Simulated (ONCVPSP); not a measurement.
# Be, ONCV: a sweep of the qcut of the d channel, part 3 of 3

Aim: generate and test one potential in full, then change the qcut of the d channel and see what happens to hardness, ghosts and transferability.

ONCVPSP 4.0.1; first potential PBE, scalar-relativistic. Earlier steps stand in the parts before.

## (7) Now with qcut of the d channel (1/bohr) = 7.3

The input, Be.dat:

```
# ATOM AND REFERENCE CONFIGURATION
# atsym  z   nc   nv     iexc    psfile
  Be 4.00    1    1        4      upf
#
#   n    l    f
    1    0    2.00
    2    0    2.00
#
# PSEUDOPOTENTIAL AND OPTIMIZATION
# lmax
    2
#
#   l,   rc,      ep,       ncon, nbas, qcut
    0    1.95    0.00    4    7    3.50
    1    1.60    0.23    3    6    5.90
    2    1.65    0.25    3    6    7.30
#
# LOCAL POTENTIAL
# lloc, lpopt,  rc(5),   dvloc0
    4    5    1.00    0.00
#
# VANDERBILT-KLEINMAN-BYLANDER PROJECTORs
# l, nproj, debl
    0    3    2.10
    1    3    2.40
    2    2    1.70
#
# MODEL CORE CHARGE
# icmod, fcfact, rcfact
    4    0.65    0.00
#
# LOG DERIVATIVE ANALYSIS
# epsh1, epsh2, depsh
   -2.00    5.00    0.02
#
# OUTPUT GRID
# rlmax, drl
    6.00    0.01
#
# TEST CONFIGURATIONS
# ncnf
    4
# nvcnf
#   n    l    f
    1
    2    0    1.00
#
    1
    2    0    1.50
#
    2
    2    0    1.00
    2    1    1.00
#
    2
    2    0    0.00
    2    1    1.00
#
```

Run with:

```sh
$ oncvpsp.x < Be.dat > Be.out
```

What the program wrote to Be.out (without the consistency checks and plot data):

```text
ONCVPSP  (Optimized Norm-Conservinng Vanderbilt PSeudopotential)
scalar-relativistic version 4.0.1

[... all-electron levels as in step 2 ...]

Begin loop to  construct optimized pseudo wave functions
and semi-local pseudopoentials for all angular momenta

   Wellstate for l =  0  n =  4
     eigenvalue =   1.8938
     asymptotic potential =   2.3938
     half-point radius =  4.0284

   Wellstate for l =  0  n =  5
     eigenvalue =   3.9938
     asymptotic potential =   4.4938
     half-point radius =  3.7264

Calculating optimized projector #   1

 for l=   0

    Fraction of norm inside rc  0.317894
    Optimizing pswf for qcut=   3.51 a_B^-1,  ecut=   6.14 Ha
    Residual kinetic energy error=  4.52D-04 Ha

    Energy error per electron        Cutoff
         Ha          eV             Ha
         0.01000     0.27211        2.39
         0.00100     0.02721        5.28
         0.00010     0.00272       14.64
         0.00001     0.00027       29.71

Calculating optimized projector #   2

 for l=   0

    Fraction of norm inside rc  0.137402
    Optimizing pswf for qcut=   3.51 a_B^-1,  ecut=   6.14 Ha
    Residual kinetic energy error=  7.95D-03 Ha

    Energy error per electron        Cutoff
         Ha          eV             Ha
         0.01000     0.27211        5.92
         0.00100     0.02721        9.74
         0.00010     0.00272       31.05
         0.00001     0.00027       39.63

Calculating optimized projector #   3

 for l=   0

    Fraction of norm inside rc  0.137118
    Optimizing pswf for qcut=   3.51 a_B^-1,  ecut=   6.14 Ha
    Residual kinetic energy error=  1.12D-01 Ha

    Energy error per electron        Cutoff
         Ha          eV             Ha
         0.01000     0.27211        9.22
         0.00100     0.02721       19.57
         0.00010     0.00272       50.10
         0.00001     0.00027       62.17

WARNING wellstate: moderately localized bound state found for n= 2 l=  1
WARNING scattering state with energy  0.05000000
WARNING will be used for the first projector

   Wellstate for l =  1  n =  2
     eigenvalue =   0.0500
     asymptotic potential =   0.5500
     half-point radius =  3.0961

   Wellstate for l =  1  n =  4
     eigenvalue =   2.4500
     asymptotic potential =   2.9500
     half-point radius =  3.4103

   Wellstate for l =  1  n =  5
     eigenvalue =   4.8500
     asymptotic potential =   5.3500
     half-point radius =  3.2052

Calculating optimized projector #   1

 for l=   1

    Fraction of norm inside rc  0.335784
    Optimizing pswf for qcut=   5.91 a_B^-1,  ecut=  17.47 Ha
    Residual kinetic energy error=  3.29D-05 Ha

    Energy error per electron        Cutoff
         Ha          eV             Ha
         0.01000     0.27211        7.28
         0.00100     0.02721       11.87
         0.00010     0.00272       15.64
         0.00001     0.00027       36.95

Calculating optimized projector #   2

 for l=   1

    Fraction of norm inside rc  0.139795
    Optimizing pswf for qcut=   5.91 a_B^-1,  ecut=  17.47 Ha
    Residual kinetic energy error=  6.90D-04 Ha

    Energy error per electron        Cutoff
         Ha          eV             Ha
         0.01000     0.27211       12.05
         0.00100     0.02721       16.75
         0.00010     0.00272       31.41
         0.00001     0.00027       58.10

Calculating optimized projector #   3

 for l=   1

    Fraction of norm inside rc  0.126739
    Optimizing pswf for qcut=   5.91 a_B^-1,  ecut=  17.47 Ha
    Residual kinetic energy error=  4.73D-03 Ha

    Energy error per electron        Cutoff
         Ha          eV             Ha
         0.01000     0.27211       15.30
         0.00100     0.02721       20.91
         0.00010     0.00272       36.56
         0.00001     0.00027       63.55

   Wellstate for l =  2  n =  3
     eigenvalue =   0.2500
     asymptotic potential =   0.7500
     half-point radius =  6.9842

   Wellstate for l =  2  n =  4
     eigenvalue =   1.9500
     asymptotic potential =   2.4500
     half-point radius =  3.4557

Calculating optimized projector #   1

 for l=   2

    Fraction of norm inside rc  0.012518
    Optimizing pswf for qcut=   7.30 a_B^-1,  ecut=  26.67 Ha
    Residual kinetic energy error=  5.37D-09 Ha

    Energy error per electron        Cutoff
         Ha          eV             Ha
         0.01000     0.27211        1.25
         0.00100     0.02721        2.78
         0.00010     0.00272        6.13
         0.00001     0.00027       11.82

Calculating optimized projector #   2

 for l=   2

    Fraction of norm inside rc  0.188701
    Optimizing pswf for qcut=   7.30 a_B^-1,  ecut=  26.67 Ha
    Residual kinetic energy error=  9.61D-07 Ha

    Energy error per electron        Cutoff
         Ha          eV             Ha
         0.01000     0.27211        5.66
         0.00100     0.02721       11.83
         0.00010     0.00272       17.09
         0.00001     0.00027       22.21

Construct Vanderbilt / Kleinmman-Bylander projectors

B matrix Hermiticity error, ll=   0
   1   2   -4.5818E-05
   1   3    4.2989E-05
   2   3    6.1330E-05

  Orthonormal projector coefficients  4.3403E+00  1.6911E+00  3.3266E-01

B matrix Hermiticity error, ll=   1
   1   2   -5.2246E-05
   1   3    2.0003E-05
   2   3    6.6768E-05

  Orthonormal projector coefficients -3.8842E+00 -1.9641E+00 -5.5308E-01

B matrix Hermiticity error, ll=   2
   1   2    7.6833E-06

  Orthonormal projector coefficients -8.7223E-01 -3.0707E-01

Model core correction analysis
  based on d2Exc/dn_idn_j

d2excae - all-electron derivatives

   -4.636364D-02

d2excps - pseudofunction derivatives with no core correction

   -4.798286D-02

rms 2nd derivative error    1.619219E-03

rmatch, rhocmatch    1.0271    0.2594

Coarse scan for minimum error
  matrix elements: rms 2nd-derivative errors (mHa)
  column index : amplitude prefactor to rhocmatch
  row index : scale prefactor to rmatch

         1.500  2.000  2.500  3.000  3.500  4.000  4.500  5.000  5.500  6.000

  1.0    1.505  1.591  1.660  1.709  1.737  1.750  1.750  1.740  1.722  1.698
  1.1    1.339  1.410  1.484  1.548  1.597  1.634  1.659  1.673  1.678  1.675
  1.2    1.136  1.175  1.238  1.304  1.365  1.417  1.461  1.496  1.522  1.540
  1.3    0.902  0.899  0.938  0.996  1.059  1.120  1.175  1.224  1.264  1.297
  1.4    0.643  0.590  0.600  0.641  0.696  0.755  0.811  0.862  0.905  0.940
  1.5    0.361  0.255  0.227  0.242  0.278  0.320  0.362  0.399  0.428  0.448
  1.6    0.057  0.108  0.183  0.208  0.208  0.200  0.191  0.187  0.191  0.204
  1.7    0.273  0.508  0.643  0.724  0.779  0.823  0.867  0.914  0.969  1.032
  1.8    0.637  0.953  1.165  1.321  1.448  1.563  1.676  1.791  1.911  2.037
  1.9    1.042  1.455  1.761  2.007  2.223  2.425  2.621  2.815  3.012  3.210

Nelder-Mead iteration
 converged in  20 steps
amplitude prefactor, scale prefactor
    1.5000    1.6180

Optimized Teter model core charge

d2excps - pseudofunction derivatives with core correction

   -4.636360D-02

rms 2nd derivative error    4.032284E-08

Pseudoatom total energy   -1.004950

Diagnostic tests using Vanderbilt-Kleinman-Bylander pseudopotentials
  1 or more projectors used as specified by nproj input data

   l    rcore       rmatch      e in        delta e   norm test  slope test

   0   1.9597466   2.0192487  -0.2061531  -0.0000006   1.0000135   0.9999134
   0   1.9597466   2.0192487   1.8938469   0.0000058   1.0000941   1.0000941
   0   1.9597466   2.0192487   3.9938469   0.0000656   1.0001609   1.0001609

   1   1.6086685   1.6575111   0.0500000  -0.0000365   1.0000288   1.0000288
   1   1.6086685   1.6575111   2.4500000  -0.0000074   1.0001126   1.0001126
   1   1.6086685   1.6575111   4.8500000  -0.0000080   1.0001941   1.0001941

   2   1.6575111   1.7078368   0.2500000  -0.0000020   1.0000265   1.0000265
   2   1.6575111   1.7078368   1.9500000   0.0000141   1.0000760   1.0000760

 Testing for bound ghosts
   n   l    E NL Schr. Eq   E Basis Diag.   E Cutoff

   1   0       -0.206154       -0.195979     67.83

   2   1       -0.074176       -0.016202     85.22

 Testing for highly-localized positive-energy ghosts
       l    <radius>/rc     E Basis Diag.   E Cutoff

Test configuration 0

   n   l     f        eae           eps        diff
   1   0  2.0000   -3.90325919
   2   0  2.0000   -0.20615309   -0.20615367   -5.80D-07

    Total energies and differences
      AE_ref= -1.46328711D+01  AE_tst= -1.46328711D+01  dif=  0.00D+00
      PS_ref= -1.00494985D+00  PS_tst= -1.00494985D+00  dif=  8.88D-16
      PSP excitation error= -8.88D-16

Test configuration 1

   n   l     f        eae           eps        diff
   1   0  2.0000   -4.32864212
   2   0  1.0000   -0.50348368   -0.50308220    4.01D-04

    Total energies and differences
      AE_ref= -1.46328711D+01  AE_tst= -1.42818952D+01  dif=  3.51D-01
      PS_ref= -1.00494985D+00  PS_tst= -6.54067520D-01  dif=  3.51D-01
      PSP excitation error=  9.36D-05

Test configuration 2

   n   l     f        eae           eps        diff
   1   0  2.0000   -4.10095771
   2   0  1.5000   -0.34904321   -0.34899081    5.24D-05

    Total energies and differences
      AE_ref= -1.46328711D+01  AE_tst= -1.44946650D+01  dif=  1.38D-01
      PS_ref= -1.00494985D+00  PS_tst= -8.66751512D-01  dif=  1.38D-01
      PSP excitation error=  7.77D-06

Test configuration 3

   n   l     f        eae           eps        diff
   1   0  2.0000   -3.95544474
   2   0  1.0000   -0.22655532   -0.22661528   -6.00D-05
   2   1  1.0000   -0.09315356   -0.09330946   -1.56D-04

    Total energies and differences
      AE_ref= -1.46328711D+01  AE_tst= -1.45001177D+01  dif=  1.33D-01
      PS_ref= -1.00494985D+00  PS_tst= -8.72230312D-01  dif=  1.33D-01
      PSP excitation error=  3.39D-05

Test configuration 4

   n   l     f        eae           eps        diff
   1   0  2.0000   -4.34770286
   2   1  1.0000   -0.36215739   -0.36238310   -2.26D-04

    Total energies and differences
      AE_ref= -1.46328711D+01  AE_tst= -1.41382289D+01  dif=  4.95D-01
      PS_ref= -1.00494985D+00  PS_tst= -5.10240434D-01  dif=  4.95D-01
      PSP excitation error= -6.71D-05
```

Run time: 2.8 s. Hardware: 1 thread, shared host.

The projector energies used in the p channel were 0.050, 2.450, 4.850 Ha; the program set a typed value aside.

The tests as a table, with energies relative to 2s2.

| valence configuration | charge | ΔE all-electron (eV) | error AE − PS (meV) |
| --- | --- | --- | --- |
| 2s1 | +1 | 9.551 | +2.5 |
| 2s1.5 | +0.5 | 3.761 | +0.2 |
| 2s1 2p1 | 0 | 3.612 | +0.9 |
| 2s0 2p1 | +1 | 13.460 | -1.8 |

Compared with the first run, the loose cutoff stays at 5.3 Ha, the largest test error stays at +2.5 meV and there is no bound ghost.

## (8) All runs side by side

This closing draws on all 3 parts.

Cutoffs, loose and tight: the cutoffs (Ha) at which the residual kinetic energy of the hardest occupied pseudo-wave falls to 1 and 0.1 mHa per electron; empty and scattering waves don't count. The number of plane waves in a given cell goes as the cutoff to the power 3/2; it is given for the loose cutoff, relative to the first potential. Test errors are all-electron less pseudo. The phase difference is the largest within 0.5 Ha of zero, over the channels with partial waves.

| qcut of the d channel (1/bohr) | outcome | cutoff, loose | cutoff, tight | plane waves, relative | bound ghosts | largest test error (meV) | phase difference near zero (rad) | swept channel's first wave, loose cutoff |
| --- | --- | --- | --- | --- | --- | --- | --- | --- |
| 4.3 (first) | generated | 5.3 Ha | 15 Ha | 1.00 | none | +2.5 | 0.000 | 2.7 Ha |
| 6.6 | generated | 5.3 Ha | 15 Ha | 1.00 | none | +2.5 | 0.000 | 2.8 Ha |
| 7.3 | generated | 5.3 Ha | 15 Ha | 1.00 | none | +2.5 | 0.000 | 2.8 Ha |

In words: The loose cutoff is 5.3 Ha at 4.3, 5.3 Ha at 6.6 and 5.3 Ha at 7.3. The cutoff of the swept channel's first wave is 2.7 Ha at 4.3, 2.8 Ha at 6.6 and 2.8 Ha at 7.3. The largest test error is 2.5 meV at 4.3, 2.5 meV at 6.6 and 2.5 meV at 7.3. The d channel is empty in the reference atom, so the loose and tight cutoffs don't see it.

The first potential by itself. The worst unpolarised test, 2s1, is off by 2.5 meV on 9.6 eV; by total energies transferability rates as very good. The potential is soft on the atom at that tolerance: the looser tolerance needs 5.3 Ha. The tighter tolerance needs 15 Ha, and converged work needs a cutoff nearer that. That counts occupied waves only; other projectors can need more. The program's ghost test flags no bound state.
